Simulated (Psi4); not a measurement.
**NbH4 (SMILES [H][Nb]([H])([H])[H]) at UMVS/STO-3G (C-PCM methanol)**

What is the energy change on altering one bond length of NbH4 at UMVS/STO-3G (C-PCM methanol)? 

Program for the calculation: Psi4 1.11.

16 further runs of the same task are left out: 12 that didn't finish, 4 set aside as unsound or not needed.

## 1. The structure to begin with

The species is NbH4 (5 atoms), meant as a doublet with charge 0. As SMILES, `[H][Nb]([H])([H])[H]`. The shape comes from GFN2-xTB, which is rough for such elements, and wasn't checked as a minimum.

Bond lengths: Nb1–H2 1.747 Å, Nb1–H3 1.747 Å, Nb1–H4 1.747 Å, Nb1–H5 1.747 Å. Angles: H2–Nb1–H3 109.5°, H2–Nb1–H4 109.5°, H2–Nb1–H5 109.5°, H3–Nb1–H4 109.5°, H3–Nb1–H5 109.5°, H4–Nb1–H5 109.5°.

## 2. A single-point energy at UMVS/STO-3G (C-PCM methanol)

Contents of calc.py:

```python
import psi4

psi4.set_memory(1600000000)
psi4.set_num_threads(1)
psi4.set_output_file('h4nb.out', False)

molecule = psi4.geometry("""
0 2
Nb
H 1 1.746662
H 1 1.746615 2 109.46717
H 1 1.746656 3 109.46921 2 119.99604
H 1 1.746606 3 109.47263 2 -120.00087
symmetry c1
""")

psi4.set_options({
    'basis': 'STO-3G',
    'reference': 'uks',
    'scf_type': 'pk',
    'pcm': True,
})
psi4.pcm_helper("""
  Units = Angstrom
  Medium {
    SolverType = CPCM
    Solvent = Methanol
  }
  Cavity {
    Type = GePol
    RadiiSet = UFF
    Scaling = False
    Area = 0.5
    Mode = Implicit
  }
""")

E, wfn = psi4.energy("mvs", return_wfn=True)
print(f'mvs energy: {E:.10f} Eh')
for k, v in sorted(psi4.core.scalar_variables().items()):
    print(f'{k:45s} {v:18.10f}')
```

Started as:

```bash
python calc.py
```

h4nb.out (excerpt; [...] marks lines left out):

```text
[...]
  Running in c1 symmetry.
[...]
  Nuclear repulsion =   50.800193797211421
[...]
  Multiplicity = 2
[...]
  Nalpha       = 23
  Nbeta        = 22
[...]
    Number of basis functions: 31
[...]
   @UKS iter   1: -3720.42458938044729   -1.10115e+00   4.94900e-03 DIIS/ADIIS
[...]
   @UKS iter  11: -3720.44757492857025   -1.63709e-09   3.07931e-08 DIIS
[...]
   @S^2 Observed:                7.581685933E-01
[...]
    Orbital Energies [Eh]
    ---------------------
    Alpha Occupied:
       1A   -669.035593     2A    -91.168723     3A    -85.330887
       4A    -85.330884     5A    -85.329085     6A    -15.096153
       7A    -12.647430     8A    -12.647417     9A    -12.638136
      10A     -6.877092    11A     -6.874411    12A     -6.870044
      13A     -6.870035    14A     -6.868270    15A     -2.052987
      16A     -1.315254    17A     -1.315253    18A     -1.301258
      19A     -0.198562    20A     -0.190542    21A     -0.179343
      22A     -0.179287    23A     -0.033371
    Alpha Virtual:
      24A      0.003032    25A      0.073729    26A      0.089940
[...]
  @UKS Final Energy: -3720.44757492857025
   => Energetics <=
    Nuclear Repulsion Energy =             50.8001937972114206
    One-Electron Energy =               -5246.4049799837375758
    Two-Electron Energy =                1594.1867061733432820
    DFT Exchange-Correlation Energy =    -118.9868222597445566
    Empirical Dispersion Energy =           0.0000000000000000
    VV10 Nonlocal Energy =                  0.0000000000000000
    PCM Polarization Energy =              -0.0426726556423496
    Total Energy =                      -3720.4475749285702477
[...]
 Multipole Moments:
 ------------------------------------------------------------------------------------
     Multipole            Electronic (a.u.)      Nuclear  (a.u.)        Total (a.u.)
 ------------------------------------------------------------------------------------
 L = 1.  Multiply by 2.5417464519 to convert [e a0] to [Debye]
 Dipole X            :          0.0022113           -0.0001411            0.0020702
 Dipole Y            :         -0.0001050            0.0001501            0.0000451
 Dipole Z            :         -0.0010413            0.0001008           -0.0009405
 Magnitude           :                                                    0.0022743
[...]
```

Standard output:

```text
mvs energy: -3720.4475749286 Eh
CURRENT ENERGY                                  -3720.4475749286
CURRENT REFERENCE ENERGY                        -3720.4475749286
DD SOLVATION ENERGY                                 0.0000000000
DFT FUNCTIONAL TOTAL ENERGY                     -3720.4049022729
DFT TOTAL ENERGY                                -3720.4049022729
DFT VV10 ENERGY                                     0.0000000000
DFT XC ENERGY                                    -118.9868222597
GRID ELECTRONS ALPHA                               22.9999999371
GRID ELECTRONS BETA                                21.9999998688
GRID ELECTRONS TOTAL                               44.9999998059
NUCLEAR REPULSION ENERGY                           50.8001937972
ONE-ELECTRON ENERGY                             -5246.4049799837
PCM POLARIZATION ENERGY                            -0.0426726556
PE ENERGY                                           0.0000000000
SCF ITERATION ENERGY                            -3720.4475749286
SCF ITERATIONS                                     11.0000000000
SCF TOTAL ENERGY                                -3720.4475749286
TWO-ELECTRON ENERGY                              1594.1867061733
XC GRID RADIAL POINTS                              75.0000000000
XC GRID SPHERICAL POINTS                          302.0000000000
XC GRID TOTAL POINTS                           108070.0000000000
```

Wall time 5.7 s (1 thread of Intel Xeon Platinum 8488C (Sapphire Rapids), shared host); peak memory 0.38 GiB.

## 3. The distorted shape, same level

Contents of job.dat:

```
memory 1600 mb

molecule {
  0 2
  Nb     0.831064    -1.429170     0.563546
  H      0.841414    -1.445980     2.310096
  H      2.474344    -1.418380    -0.028214
  H     -0.831130     1.429120    -0.563590
  H      0.008684    -2.852160    -0.027574
  symmetry c1
}

set basis STO-3G
set reference uks
set scf_type pk
set pcm true

pcm = {
  Units = Angstrom
  Medium {
    SolverType = CPCM
    Solvent = Methanol
  }
  Cavity {
    Type = GePol
    RadiiSet = UFF
    Scaling = False
    Area = 0.5
    Mode = Implicit
  }
}

energy("mvs")
print_variables()
```

Started as:

```bash
psi4 job.dat job.out -n 1
```

job.out (excerpt; [...] marks lines left out):

```text
[...]
  Running in c1 symmetry.
[...]
  Nuclear repulsion =   44.393988061623865
[...]
  Multiplicity = 2
[...]
  Nalpha       = 23
  Nbeta        = 22
[...]
    Number of basis functions: 31
[...]
   @UKS iter   1: -3720.16136467549086   -9.43343e-01   7.13977e-03 ADIIS/DIIS
[...]
   @UKS iter  33: -3720.31169428328712   -2.54377e-08   1.15611e-07 DIIS
[...]
   @S^2 Observed:                1.763382776E+00
[...]
    Orbital Energies [Eh]
    ---------------------
    Alpha Occupied:
       1A   -668.959511     2A    -91.091316     3A    -85.253193
       4A    -85.252967     5A    -85.251771     6A    -15.021133
       7A    -12.571879     8A    -12.571338     9A    -12.565284
      10A     -6.800291    11A     -6.798449    12A     -6.795846
      13A     -6.795683    14A     -6.793803    15A     -1.999672
      16A     -1.267115    17A     -1.259386    18A     -1.252521
      19A     -0.169107    20A     -0.154940    21A     -0.141406
      22A     -0.009651    23A     -0.005318
    Alpha Virtual:
      24A      0.047368    25A      0.112772    26A      0.128368
[...]
  @UKS Final Energy: -3720.31169428328712
   => Energetics <=
    Nuclear Repulsion Energy =             44.3939880616238653
    One-Electron Energy =               -5236.0693782259095315
    Two-Electron Energy =                1590.5467000699875371
    DFT Exchange-Correlation Energy =    -119.1150805876064709
    Empirical Dispersion Energy =           0.0000000000000000
    VV10 Nonlocal Energy =                  0.0000000000000000
    PCM Polarization Energy =              -0.0679236013821482
    Total Energy =                      -3720.3116942832871246
[...]
 Multipole Moments:
 ------------------------------------------------------------------------------------
     Multipole            Electronic (a.u.)      Nuclear  (a.u.)        Total (a.u.)
 ------------------------------------------------------------------------------------
 L = 1.  Multiply by 2.5417464519 to convert [e a0] to [Debye]
 Dipole X            :         -0.0155811           -0.8356147           -0.8511958
 Dipole Y            :          0.0260480            1.4373139            1.4633620
 Dipole Z            :         -0.0124182           -0.5666332           -0.5790514
 Magnitude           :                                                    1.7892074
[...]
```

Wall time 14 s (1 thread of Intel Xeon Platinum 8488C (Sapphire Rapids), shared host); peak memory 0.37 GiB.

## 4. Summary of results

At UMVS/STO-3G (C-PCM methanol):

| quantity | value |
| --- | --- |
| first shape: total energy | -3720.44757 Eh |
| first shape: dipole moment | 0.01 D |
| first shape: HOMO energy (highest over α and β) | -0.91 eV |
| first shape: LUMO energy (lowest over α and β) | 0.08 eV |
| first shape: solvent term in the energy | -112.0 kJ/mol |
| first shape: ⟨S²⟩ | 0.758 |
| distorted shape: total energy | -3720.31169 Eh |
| distorted shape: dipole moment | 4.55 D |
| distorted shape: HOMO energy (highest over α and β) | -0.14 eV |
| distorted shape: LUMO energy (lowest over α and β) | 1.29 eV |
| distorted shape: solvent term in the energy | -178.3 kJ/mol |
| distorted shape: ⟨S²⟩ | 1.763 |
| energy change with the Nb1–H4 bond stretched from 1.747 to 3.493 Å | 3.698 eV |

With the Nb1–H4 bond stretched from 1.747 to 3.493 Å the energy rises by 3.70 eV (357 kJ/mol). The first shape isn't relaxed at this level, so the change isn't measured from a minimum. The minimal basis adds a large error of its own. Relativity is left out (first shape) although the molecule holds a heavy atom. ⟨S²⟩ (distorted shape) is 1.76 where a pure doublet has 0.75: the reference is spin-contaminated. Relativity is left out (distorted shape) although the molecule holds a heavy atom.
